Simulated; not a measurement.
# AgB2: a trial structure relaxed, part 3 of 4

Aim: relax a trial structure of AgB2 and see where it ends.

DFT PBE, scalar-relativistic, plane waves, PAW.

**4. Relaxation on the finer mesh**

The end of the coarse run is the new start.

File input.yaml:

```yaml
crystal:
  lattice:
    - [2.9550442378, 0.0, 0.0]
    - [-1.4775221189, 2.5591433792, 0.0]
    - [0.0, 0.0, 25.043026]
  atoms:
    - { symbol: Ag, position: [0.0, 0.0, 0.3483554602] }
    - { symbol: B, position: [0.3333333333, 0.6666666667, 0.2688446806] }
    - { symbol: B, position: [0.6666666667, 0.3333333333, 0.2688446806] }
  periodic: [true, true, false]
basis:
  ecutwfc: 420
kpoints:
  mp_grid: { grid: [18, 18, 1] }
hamiltonian:
  xc: pbe
scf:
  occupations: { method: gaussian, width: 0.1 }
output:
  forces: true
  stress: true
  eigenvalues: true
  write_density: true
  write_potential: true
  elf: true
  volumetric_format: npy
relax:
  adjacent_minimum: "off"
  f_tol: 0.01
  max_steps: 80
  cell: { stress_2d_tol: 0.02 }
```

Started as:

```
$ dft run input.yaml --threads 1 --pin off --max-ram 2048MiB --backend cpu --events-out ev --progress --plain --runs-dir out
```

The log of the run:

```text
Warning: crystal.periodic: the lattice vector that does not repeat stood 0.000° off the slab's normal, 25.043 Å along it as the deck builds it. The run solves the slab on a vector along the normal, 27.782 Å long, with every atom where it was (on the deck's vector they left 23.05 Å outside them, and the widest stretch free of ions among them is 1.99 Å). A fractional position that the run reports is one of the run's cell, which starts as this one, and not of the deck's: it goes into a deck with that cell's vectors. The slab on that cell runs as it stands in a deck that lists each atom with its symbol and moment, types crystal.periodic and leaves out crystal.checkpoint, crystal.saddle_side, crystal.structure_sha256, crystal.space_group, crystal.setting, crystal.reduce_to_primitive, crystal.supercell, crystal.defects and each atom's wyckoff. Where those keys changed the vectors of the plane, lay the indices of each lattice_plane and lattice_line anew on these rows. Along the normal they count this vector already. An outside_sphere can name other atoms there (type this run's as sites). In the order of the run's atom list the slab is: crystal.lattice: [[2.9550442378, 0.0, 0.0], [-1.4775221189, 2.5591433792, 0.0], [0.0, -0.0, 27.78238104160614]]; position: [0.0, 0.0, 0.31400745796286966]; position: [0.3333333333, 0.6666666667, 0.2423364763496984]; position: [0.6666666667, 0.3333333333, 0.2423364763496984];
Warning: RAYON_NUM_THREADS=1 ignored (pool sized by the plan → 1); use --threads N
crystal.periodic: the lattice vector that does not repeat stood 0.000° off the slab's normal, 25.043 Å along it as the deck builds it. The run solves the slab on a vector along the normal, 27.782 Å long, with every atom where it was (on the deck's vector they left 23.05 Å outside them, and the widest stretch free of ions among them is 1.99 Å). A fractional position that the run reports is one of the run's cell, which starts as this one, and not of the deck's: it goes into a deck with that cell's vectors. The slab on that cell runs as it stands in a deck that lists each atom with its symbol and moment, types crystal.periodic and leaves out crystal.checkpoint, crystal.saddle_side, crystal.structure_sha256, crystal.space_group, crystal.setting, crystal.reduce_to_primitive, crystal.supercell, crystal.defects and each atom's wyckoff. Where those keys changed the vectors of the plane, lay the indices of each lattice_plane and lattice_line anew on these rows. Along the normal they count this vector already. An outside_sphere can name other atoms there (type this run's as sites). In the order of the run's atom list the slab is: crystal.lattice: [[2.9550442378, 0.0, 0.0], [-1.4775221189, 2.5591433792, 0.0], [0.0, -0.0, 27.78238104160614]]; position: [0.0, 0.0, 0.31400745796286966]; position: [0.3333333333, 0.6666666667, 0.2423364763496984]; position: [0.6666666667, 0.3333333333, 0.2423364763496984];
Engine: dft, aarch64-unknown-linux-gnu
Pseudopotentials: kind: paw
Pseudopotential: Ag, paw, valence charge 19, recommended cutoff 420 eV (normal), Ag.paw
Pseudopotential: B, paw, valence charge 3, recommended cutoff 420 eV (normal), B.paw
Functional definition: PBE
  parameter kappa = 0.804
  parameter beta = 0.06672455060314922
  exchange = pbe_x(kappa = kappa, mu = beta*pi^2/3)
  correlation = pbe_c(beta = beta)
Crystal: 3 atoms, lattice volume = 210.101 Å³
Basis set: ecut = 420 eV, 4041 PW (Γ), exchange–correlation on 40×40×384 points (8 copies of the dense FFT grid, shifted against one another)
Bands: 17, of which v1, the nominal top of the filled ones, is band 13 counted from 1 (12 counted from 0)
Symmetry: 12 space group operations
Space group: P6mm (ITA 183), of the structure as read, at distance tolerance 5.9e-5 Å
k-points: 37 of 324
Non-local potential: Ag, projectors of the file, l = 0: 3, l = 1: 2, l = 2: 2, l = 3: 1
Non-local potential: B, projectors of the file, l = 0: 2, l = 1: 2, l = 2: 1
PAW form: soft (Blöchl's): semilocal exchange-correlation on the pseudo side does not see the compensation charge
PAW one-centre angular grid: Ag, 590 points (default); XC on 64 Gauss nodes
PAW one-centre angular grid: B, 110 points (default); XC on 64 Gauss nodes
Initial density: superposition of atomic densities (neutral atoms: chi_scale 0, normalization atom), corrected by the library's trained network
Initial wavefunctions: pseudopotential atomic-orbital guess
Functional: x = pbe(κ = 0.804, μ = 0.2195149727645171), c = pbe(β = 0.06672455060314922)
SCF iter   1: F=—  HF=-7900.029167 eV  |F-HF|=—  |Δ(HF+E_count)|=         —  Δρ=2.27e-3  dr2=5.12e-2  ethr=1.77e-3  ⟨swp⟩=11.2  Hψ=5133  notcnv=0
preconditioner: auto → LDOS  [metal: Δε(μ)=0.010 eV  Ē_g=9.017 eV  σ=0.100 eV  W_gap=0.05  n_scr=16 (ndim 8)  ℏωp=10.6 eV  f_vac=0.777  D(μ)=2.16/eV (n_scr^D=12)  β→1.0]
SCF iter   2: F=—  HF=-7900.024270 eV  |F-HF|=—  |Δ(HF+E_count)|=   4.90e-3  Δρ=8.43e-4  dr2=5.75e-3  ethr=2.05e-4  ⟨swp⟩=2.8  Hψ=1275  notcnv=0  defer=10
SCF iter   3: F=—  HF=-7900.024751 eV  |F-HF|=—  |Δ(HF+E_count)|=   4.81e-4  Δρ=3.49e-4  dr2=1.13e-3  ethr=2.30e-5  ⟨swp⟩=2.8  Hψ=1111  notcnv=0  defer=10
SCF iter   4: F=—  HF=-7900.024724 eV  |F-HF|=—  |Δ(HF+E_count)|=   2.66e-5  Δρ=2.75e-4  dr2=4.38e-4  ethr=4.50e-6  ⟨swp⟩=3.1  Hψ=1270  notcnv=0  defer=10
SCF iter   5: F=—  HF=-7900.024696 eV  |F-HF|=—  |Δ(HF+E_count)|=   2.81e-5  Δρ=9.35e-5  dr2=2.48e-5  ethr=1.75e-6  ⟨swp⟩=2.8  Hψ=992  notcnv=0  defer=10
SCF iter   6: F=—  HF=-7900.024729 eV  |F-HF|=—  |Δ(HF+E_count)|=   3.30e-5  Δρ=3.60e-5  dr2=1.71e-6  ethr=9.93e-8  ⟨swp⟩=3.5  Hψ=1309  notcnv=0  defer=10
SCF iter   7: F=—  HF=-7900.024735 eV  |F-HF|=—  |Δ(HF+E_count)|=   6.09e-6  Δρ=1.07e-5  dr2=4.70e-7  ethr=6.83e-9  ⟨swp⟩=3.3  Hψ=1317  notcnv=0  defer=10
iter 8 did not close the SCF: its close was put off until two iterations running show no level that it waits for move by more than its bar (scf_convergence_deferred on its scf_iter line)
SCF iter   8: F=-7900.024735 eV  HF=-7900.024735 eV  |F-HF|=1.89e-7  |Δ(HF+E_count)|=   2.33e-7  Δρ=2.71e-6  dr2=1.49e-8  ethr=4.00e-10  ⟨swp⟩=19.1  Hψ=7384  notcnv=0
iter 9 did not close the SCF: its close was put off until two iterations running show no level that it waits for move by more than its bar (scf_convergence_deferred on its scf_iter line)
SCF iter   9: F=-7900.024735 eV  HF=-7900.024735 eV  |F-HF|=1.48e-8  |Δ(HF+E_count)|=   1.77e-7  Δρ=7.56e-7  dr2=1.51e-9  ethr=5.95e-11  ⟨swp⟩=12.1  Hψ=5347  notcnv=0
SCF iter  10: F=-7900.024735 eV  HF=-7900.024735 eV  |F-HF|=4.64e-9  |Δ(HF+E_count)|=   1.07e-8  Δρ=2.08e-7  dr2=8.75e-11  ethr=6.06e-12  ⟨swp⟩=10.1  Hψ=4883  notcnv=0
SCF 1 converged in 10 iterations: F = -7900.024735 eV  dr2 = 8.75e-11
relax step   1: F+E_penalty+E_count = -7900.02473538 eV  Δ(F+E_penalty+E_count) = +0.000e0 eV  max|allowed force component| = 1.093e-2 eV/Å  Δτ_max = 0.0000 Å  P = -0.202 N/m  Ω = 210.101 Å³  fix = [c, alpha, beta]  reactions: c -0.000 N/m  (10 SCF iters, dr2 threshold 1.00e-7 eV, accepted)
Crystal: 3 atoms, lattice volume = 209.852 Å³
Initial density: handed on by an earlier stage of this run
Initial wavefunctions: those handed on with the density
iter 1 solved again at ethr=6.79e-7 eV; its pass at ethr=3.10e-3 eV (dr2=1.70e-4 eV) is discarded
SCF iter   1: F=—  HF=-7900.024841 eV  |F-HF|=—  |Δ(HF+E_count)|=         —  Δρ=1.53e-4  dr2=1.77e-4  ethr=6.79e-7  ⟨swp⟩=2.8  Hψ=4155  notcnv=0
preconditioner: auto → LDOS  [metal: Δε(μ)=0.018 eV  Ē_g=9.098 eV  σ=0.100 eV  W_gap=0.10  n_scr=16 (ndim 8)  ℏωp=10.6 eV  f_vac=0.778  D(μ)=2.07/eV (n_scr^D=10)  β→1.0]
SCF iter   2: F=—  HF=-7900.024815 eV  |F-HF|=—  |Δ(HF+E_count)|=   2.57e-5  Δρ=1.04e-4  dr2=2.88e-5  ethr=6.79e-7  ⟨swp⟩=2.7  Hψ=1004  notcnv=0
SCF iter   3: F=—  HF=-7900.024873 eV  |F-HF|=—  |Δ(HF+E_count)|=   5.72e-5  Δρ=8.14e-5  dr2=1.99e-5  ethr=1.15e-7  ⟨swp⟩=3.2  Hψ=1266  notcnv=0
SCF iter   4: F=—  HF=-7900.024869 eV  |F-HF|=—  |Δ(HF+E_count)|=   3.19e-6  Δρ=1.55e-5  dr2=2.86e-6  ethr=7.97e-8  ⟨swp⟩=2.7  Hψ=1042  notcnv=0
SCF iter   5: F=—  HF=-7900.024870 eV  |F-HF|=—  |Δ(HF+E_count)|=   2.32e-7  Δρ=5.99e-6  dr2=1.01e-7  ethr=1.15e-8  ⟨swp⟩=2.1  Hψ=879  notcnv=0
SCF iter   6: F=-7900.024870 eV  HF=-7900.024870 eV  |F-HF|=8.21e-8  |Δ(HF+E_count)|=   4.00e-7  Δρ=2.62e-6  dr2=2.12e-8  ethr=2.84e-10  ⟨swp⟩=18.1  Hψ=6595  notcnv=0
SCF 2 converged in 6 iterations: F = -7900.024870 eV  dr2 = 2.12e-8
relax step   2: F+E_penalty+E_count = -7900.02487004 eV  Δ(F+E_penalty+E_count) = -1.347e-4 eV  max|allowed force component| = 3.442e-4 eV/Å  Δτ_max = 0.0012 Å  P = -0.069 N/m  Ω = 209.852 Å³  energy of the carried Pulay correction = +4.910e-5 eV  fix = [c, alpha, beta]  reactions: c -0.000 N/m  (6 SCF iters, dr2 threshold 7.10e-8 eV, accepted)
Crystal: 3 atoms, lattice volume = 209.705 Å³
iter 1 solved again at ethr=1.96e-7 eV; its pass at ethr=3.10e-3 eV (dr2=4.89e-5 eV) is discarded
SCF iter   1: F=—  HF=-7900.024857 eV  |F-HF|=—  |Δ(HF+E_count)|=         —  Δρ=7.20e-5  dr2=5.06e-5  ethr=1.96e-7  ⟨swp⟩=2.9  Hψ=4222  notcnv=0
preconditioner: auto → LDOS  [metal: Δε(μ)=0.019 eV  Ē_g=9.102 eV  σ=0.100 eV  W_gap=0.10  n_scr=16 (ndim 8)  ℏωp=10.6 eV  f_vac=0.778  D(μ)=2.07/eV (n_scr^D=10)  β→1.0]
SCF iter   2: F=—  HF=-7900.024852 eV  |F-HF|=—  |Δ(HF+E_count)|=   5.81e-6  Δρ=3.22e-5  dr2=3.50e-6  ethr=1.96e-7  ⟨swp⟩=1.5  Hψ=731  notcnv=0
SCF iter   3: F=—  HF=-7900.024911 eV  |F-HF|=—  |Δ(HF+E_count)|=   5.95e-5  Δρ=2.27e-5  dr2=2.12e-6  ethr=1.40e-8  ⟨swp⟩=3.3  Hψ=1223  notcnv=0
SCF iter   4: F=—  HF=-7900.024911 eV  |F-HF|=—  |Δ(HF+E_count)|=   8.73e-8  Δρ=8.95e-6  dr2=4.04e-7  ethr=8.47e-9  ⟨swp⟩=2.5  Hψ=952  notcnv=0
SCF iter   5: F=—  HF=-7900.024911 eV  |F-HF|=—  |Δ(HF+E_count)|=   2.92e-8  Δρ=3.33e-6  dr2=3.96e-8  ethr=1.62e-9  ⟨swp⟩=2.6  Hψ=972  notcnv=0
SCF iter   6: F=-7900.024911 eV  HF=-7900.024911 eV  |F-HF|=4.58e-8  |Δ(HF+E_count)|=   1.59e-7  Δρ=1.17e-6  dr2=6.93e-9  ethr=3.32e-11  ⟨swp⟩=16.3  Hψ=6024  notcnv=0
SCF 3 converged in 6 iterations: F = -7900.024911 eV  dr2 = 6.93e-9
relax step   3: F+E_penalty+E_count = -7900.02491124 eV  Δ(F+E_penalty+E_count) = -4.120e-5 eV  max|allowed force component| = 9.752e-4 eV/Å  Δτ_max = 0.0004 Å  P = -0.003 N/m  Ω = 209.705 Å³  energy of the carried Pulay correction = +7.809e-5 eV  fix = [c, alpha, beta]  reactions: c -0.000 N/m  (6 SCF iters, dr2 threshold 8.29e-9 eV, accepted)
Initial wavefunctions: pseudopotential atomic-orbital guess (no wavefunctions were taken with the density)
iter 1 solved again at ethr=1.93e-6 eV; its pass at ethr=3.10e-3 eV (dr2=4.82e-4 eV) is discarded
SCF iter   1: F=—  HF=-7900.024779 eV  |F-HF|=—  |Δ(HF+E_count)|=         —  Δρ=3.02e-6  dr2=9.18e-9  ethr=1.93e-6  ⟨swp⟩=4.9  Hψ=7303  notcnv=0
eigensolver tolerance schedule: the retry pair's looser diagonalisation over-reported the residual by 52519.43 of it (diagonalisation noise at an unbounded share of the residual, at the tolerance the schedule requests for it); recorded, not acted on — ethr = c·dr2/N_el stays at c = 1.0e-1
preconditioner: auto → LDOS  [metal: Δε(μ)=0.019 eV  Ē_g=9.103 eV  σ=0.100 eV  W_gap=0.10  n_scr=16 (ndim 8)  ℏωp=10.6 eV  f_vac=0.778  D(μ)=2.07/eV (n_scr^D=10)  β→1.0]
SCF iter   2: F=—  HF=-7900.024836 eV  |F-HF|=—  |Δ(HF+E_count)|=   5.72e-5  Δρ=3.13e-6  dr2=1.86e-8  ethr=3.67e-11  ⟨swp⟩=6.3  Hψ=2557  notcnv=0
SCF iter   3: F=—  HF=-7900.024836 eV  |F-HF|=—  |Δ(HF+E_count)|=  5.46e-11  Δρ=6.61e-7  dr2=1.56e-9  ethr=3.67e-11  ⟨swp⟩=2.3  Hψ=1126  notcnv=0
SCF iter   4: F=—  HF=-7900.024836 eV  |F-HF|=—  |Δ(HF+E_count)|=  4.78e-10  Δρ=3.22e-7  dr2=6.62e-10  ethr=6.22e-12  ⟨swp⟩=3.3  Hψ=1214  notcnv=0
SCF iter   5: F=—  HF=-7900.024836 eV  |F-HF|=—  |Δ(HF+E_count)|=   6.10e-9  Δρ=1.33e-7  dr2=1.29e-10  ethr=2.65e-12  ⟨swp⟩=2.8  Hψ=1029  notcnv=0
SCF iter   6: F=—  HF=-7900.024836 eV  |F-HF|=—  |Δ(HF+E_count)|=  5.77e-10  Δρ=7.73e-8  dr2=1.71e-11  ethr=1.00e-12  ⟨swp⟩=2.2  Hψ=898  notcnv=0
SCF iter   7: F=-7900.024836 eV  HF=-7900.024836 eV  |F-HF|=2.64e-11  |Δ(HF+E_count)|=  1.22e-10  Δρ=2.38e-8  dr2=2.23e-12  ethr=1.00e-12  ⟨swp⟩=11.7  Hψ=4796  notcnv=0
SCF 4 converged in 7 iterations: F = -7900.024836 eV  dr2 = 2.23e-12
relax step   4: F+E_penalty+E_count = -7900.02483602 eV  Δ(F+E_penalty+E_count) = +7.522e-5 eV  max|allowed force component| = 9.814e-4 eV/Å  Δτ_max = 0.0000 Å  P = -0.004 N/m  Ω = 209.705 Å³  fix = [c, alpha, beta]  reactions: c -0.000 N/m  stress off target by 3.77e-3 N/m on what of the cell is left free  SCF on the basis re-selected at this cell (its energy is not comparable with the rows above)  (7 SCF iters)
basis re-selected at this cell: Δ(F+E_penalty+E_count) = +7.522e-5 eV, ΔP = -0.001 N/m vs the last step (what re-selecting the basis moved, of the pressure what is left beyond the Pulay correction that the steps carried, after the strain that the cell walked since its last selection, with what the two solves' SCF thresholds leave and, on support functions, any second-order correction that the steps lacked; it is no measure of the basis error at this ecutwfc). This SCF's stress stands 3.77e-3 N/m from its target on what of the cell is left free (relax.cell.stress_2d_tol is 2.00e-2 N/m) and its largest allowed force component is 9.81e-4 eV/Å (relax.f_tol is 1.00e-2 eV/Å): within both
WARN: The output density's exchange-correlation potential varies sharply where the density is thin. Do not read a vacuum level from v_tot or v_xc, or from such a field of the output density. On a cell that repeats whose density bears no net charge and no dipole along the vacuum's axis use v_es (v_loc + v_h of the components); under efield.dipole_correction with no amplitude use v_es + v_field, which holds any external_charges[].barrier, or the levels of the report's work_function block, which leave it out; under a non-zero efield.amplitude the vacuum is tilted and has no level; on a cell that repeats and bears such a dipole with no correction it is tilted too, and efield.dipole_correction with no amplitude gives each side of its ramp a level where efield: is served; in a cell that repeats whose density bears a net charge (total_charge, or a fill off its count) it is curved and has none; of a slab under crystal.periodic whose density bears no net charge use v_es, which has a level on each side, short of where the two are joined; of another it falls or rises all the way out and has none; of a slab beside external_charges read slab_vacuum_level instead, which it has where they leave it neutral. The grid or the basis barely resolves most such structure, and the values can differ between equally converged runs; as a rule a tighter scf.convergence.dr2_threshold does not remove it. Where the density itself ripples (under the LDA too) a higher basis.ecutwfc lessens it. The files hold the spikes' plane waves up to the density's cutoff. Files: v_tot_of_output_density and the like, and their columns of v_z.tsv (output.write_potential); v_xc_of_output_density and the like, and their columns of v_comp_z.tsv (output.write_potential_components). Measured: with its Gaussian average of σ = 0.25 Å subtracted twice, the exchange-correlation potential is over 0.1 eV at 2 of the grid points where the equally averaged density (valence and model cores) is under 1e-3 e/Å³, and 0.131 eV at the most among them, at an averaged density of 5.3e-9 e/Å³. See output.write_potential in the manual, Limitations
SCF converged after 7 iterations
Free energy (F): -7900.024836 eV
Harris-Foulkes:  -7900.024836 eV  (|F-HF|=2.64e-11)
Internal energy: -7900.014494 eV  (E = F + TS)
E sigma→0 (E₀):  -7900.019665 eV
Entropy (-TS):   -0.010342 eV (-3.447 meV/atom)
Fermi energy:    -5.249841 eV
--- Per-component energies (eV) ---
  E_band       = -716.700711
  E_kinetic    = 617.690923
  E_local      = -46566.908066  (includes V_loc(G=0)·N_el)
  E_nonlocal   = 106.257157
  E_hartree    = 22925.192595
  E_xc         = -246.154320
  E_vxc        = -307.079342  (∫ρ·V_xc dr)
  E_paw        = -4059.391343  (= ΣΔE_a)
  E_vpaw       = -417.047025  (= ΣTr[D̂ρ^β])
  E_aug_tail   = 0.000317  (compensation charges beyond the density's cutoff)
  E_ewald      = 19323.298243
  E_smearing   = -0.010342  (= −TS)
  E_closure    = -0.000000  (closes the sum)
  Σ components = -7900.024836   (vs F -7900.024836, Δ=0.00e0)
--- Forces (eV/Å), atoms counted from 1 ---
  atom   1  Ag    -0.00000000    -0.00000000     0.00098145
  atom   2  B      0.00000000     0.00000000    -0.00049071
  atom   3  B     -0.00000000    -0.00000000    -0.00049071
  max |Σ_I F_I| component: 3.54e-8 eV/Å
--- 2D stress c σ (N/m, compression-positive) ---
       -0.003769      -0.000000      -0.000000
       -0.000000      -0.003769       0.000000
       -0.000000       0.000000      -0.000000
  P = ½ c Tr σ = -0.0038 N/m
--- Band table (eV; the first three rows and the last of 37) ---
  k-point 0: bands = ["-96.9603", "-60.4101", "-60.4101", "-60.4020", "-16.3337", "-11.0940", "-9.6305", "-9.6305", "-9.0734", "-8.7123", "-8.7123", "-6.1080", "-3.5543", "-3.5543", "-0.9021 (-0.9065°)", "-0.0943", "0.3588"]
  k-point 1: bands = ["-96.9601", "-60.4131", "-60.4109", "-60.4016", "-16.2809", "-11.0275", "-9.6587", "-9.5914", "-9.0572", "-8.7612", "-8.7255", "-5.9953", "-3.7711", "-3.6659", "-0.8376 (-0.8419°)", "-0.0236", "0.4277"]
  k-point 2: bands = ["-96.9594", "-60.4215", "-60.4130", "-60.4006", "-16.1235", "-10.8411", "-9.7340", "-9.4776", "-9.0766", "-8.8075", "-8.7633", "-5.6891", "-4.3512", "-3.9586", "-0.6441 (-0.6479°)", "0.1883", "0.6342"]
  k-point 36: bands = ["-96.9510", "-60.4783", "-60.4783", "-60.3891", "-11.8130", "-11.8130", "-10.3681", "-9.4766", "-9.4766", "-8.5391", "-8.5391", "-8.0521", "-2.6425", "-2.6425", "0.1246", "2.0102", "2.0102"]
  ° read free of the cell's end (the report's vacuum.weakly_bound_levels)
--- Relaxed structure (3 steps of the walk, 3 accepted, 1 SCFs on fresh bases) ---
  F+E_penalty+E_count = -7900.02483602 eV   max|allowed force component| = 9.814e-4 eV/Å   (the final SCF, on the basis selected at the relaxed cell)
  cell:  # Å, volume = 209.7046 Å³
    - [2.9522557744930973, 1.2764403355158314e-34, -4.8884904639860095e-83]
    - [-1.4761278872465486, 2.556728499180325, 3.196192749758005e-83]
    - [-4.596002423670444e-82, 8.16323642960475e-83, 27.78238104160614]
  atoms:
    - { symbol: Ag, position: [-1.620668352095733e-20, -2.926654138380606e-35, 0.31397640461413096] }
    - { symbol: B, position: [0.3333333333333333, 0.6666666666666666, 0.24235200302406776] }
    - { symbol: B, position: [0.6666666666666666, 0.3333333333333333, 0.24235200302406776] }
```

Wall time 64 s (1 thread of Arm Neoverse V2, shared host); peak memory 0.45 GiB.

Step by step:

| step | energy from step 1 (eV/cell) | largest force component (eV/Å) | area (Å²) |
| --- | --- | --- | --- |
| 1 | 0.0000 | 0.0109 | 7.562 |
| 2 | -0.0001 | 0.0003 | 7.553 |
| 3 | -0.0002 | 0.0010 | 7.548 |
| 4 | -0.0001 | 0.0010 | 7.548 |

Step 1 is the start. The plane-wave basis is chosen anew at step 4, where the geometry repeats and the energy can jump. The program itself set the box along c to 27.8 Å, to cut off the images.

|  | before | after |
| --- | --- | --- |
| a (Å) | 2.955 | 2.952 |
| b (Å) | 2.955 | 2.952 |
| γ (°) | 120.0 | 120.0 |
| area (Å²/atom) | 2.52 | 2.52 |
| thickness between outermost nuclei (Å) | 1.99 | 1.99 |
| shortest distance (Å) | 1.706 | 1.704 |
| layer group | p6mm (No. 77) | p6mm (No. 77) |

Density in a lattice plane of the grid's cell (edges 2.95 and 2.95 Å, at 0.242 of the third edge), which holds B.

Values in e/Å³, 12 rows by 12 columns:
```
0.13 0.18 0.29 0.47 0.71 0.89 0.89 0.71 0.47 0.28 0.18 0.13
0.20 0.29 0.44 0.64 0.79 0.84 0.81 0.65 0.43 0.28 0.20 0.18
0.34 0.47 0.64 0.69 0.55 0.59 0.72 0.65 0.47 0.34 0.28 0.28
0.56 0.71 0.79 0.55 0.27 0.55 0.79 0.71 0.56 0.47 0.43 0.47
0.79 0.89 0.84 0.59 0.55 0.83 0.89 0.80 0.71 0.65 0.65 0.71
0.89 0.89 0.81 0.72 0.79 0.89 0.91 0.89 0.79 0.72 0.81 0.89
0.79 0.71 0.65 0.65 0.71 0.80 0.89 0.83 0.55 0.59 0.84 0.89
0.56 0.47 0.43 0.47 0.56 0.71 0.79 0.55 0.27 0.55 0.79 0.71
0.34 0.28 0.28 0.34 0.47 0.65 0.72 0.59 0.55 0.69 0.64 0.47
0.20 0.18 0.20 0.28 0.43 0.65 0.81 0.84 0.79 0.64 0.44 0.29
0.13 0.13 0.18 0.28 0.47 0.71 0.89 0.89 0.71 0.47 0.29 0.18
0.10 0.13 0.20 0.34 0.56 0.79 0.89 0.79 0.56 0.34 0.20 0.13
```
Columns run along the first of these edges and rows up along the second, over one cell in 12 and 12 even steps from the bottom left corner. Atoms in the plane (fractional): B at (0.33, 0.67), B at (0.67, 0.33).

ELF in the same plane.

Ten even steps from ' ' (0.02) to '@' (0.95):
```
    ..::--++**%%%%@@@@@@@@@@@@%%%%**++--::..    
....::--++**##%%%%%%@@@@%%%%%%####++==--::....  
::--==++++****##################**++==--::......
--==++******++====----====++******++++==--::::--
****####**++--::..  ..::--++**####****++======++
##%%%%##**==..        ::==####%%%%####**++++**##
@@@@%%%%**--..      ..==**%%@@@@%%%%##****####%%
@@@@@@%%++--      ::==##%%@@@@@@%%%%##**####%%@@
@@@@@@%%**--::::--++##@@@@@@@@@@%%****++**%%@@@@
@@@@@@%%**==--==**##@@@@@@@@@@##**==--==**%%@@@@
@@@@@@%%**++****%%@@@@@@@@@@##++--::::--**%%@@@@
@@@@%%####**##%%%%@@@@@@%%##==::      --++%%@@@@
@@%%####****##%%%%@@@@%%**==..      ..--**%%%%@@
####**++++**####%%%%####==::        ..==**##%%%%
**++======++****####**++--::..  ..::--++**####**
----::::--==++++******++====----====++******++==
::......::--==++**##################****++++==--
..  ....::--==++####%%%%%%@@@@%%%%%%##**++--::..
      ..::--++**%%%%@@@@@@@@@@@@%%%%**++--::..  
      ..::==**##%%@@@@@@@@@@@@@@%%##**==::..    
```
Columns run along the first of these edges and rows up along the second, over one cell in 24 and 20 even steps from the bottom left corner. Atoms in the plane (fractional): B at (0.33, 0.67), B at (0.67, 0.33).

Both are smooth fields of the valence electrons: close to the nuclei they are not physical.

Maxima of ELF outside the ion cores: 0.95 on the B–B line, 0.9 Å from B.

(Part 3 of 4 ends here.)
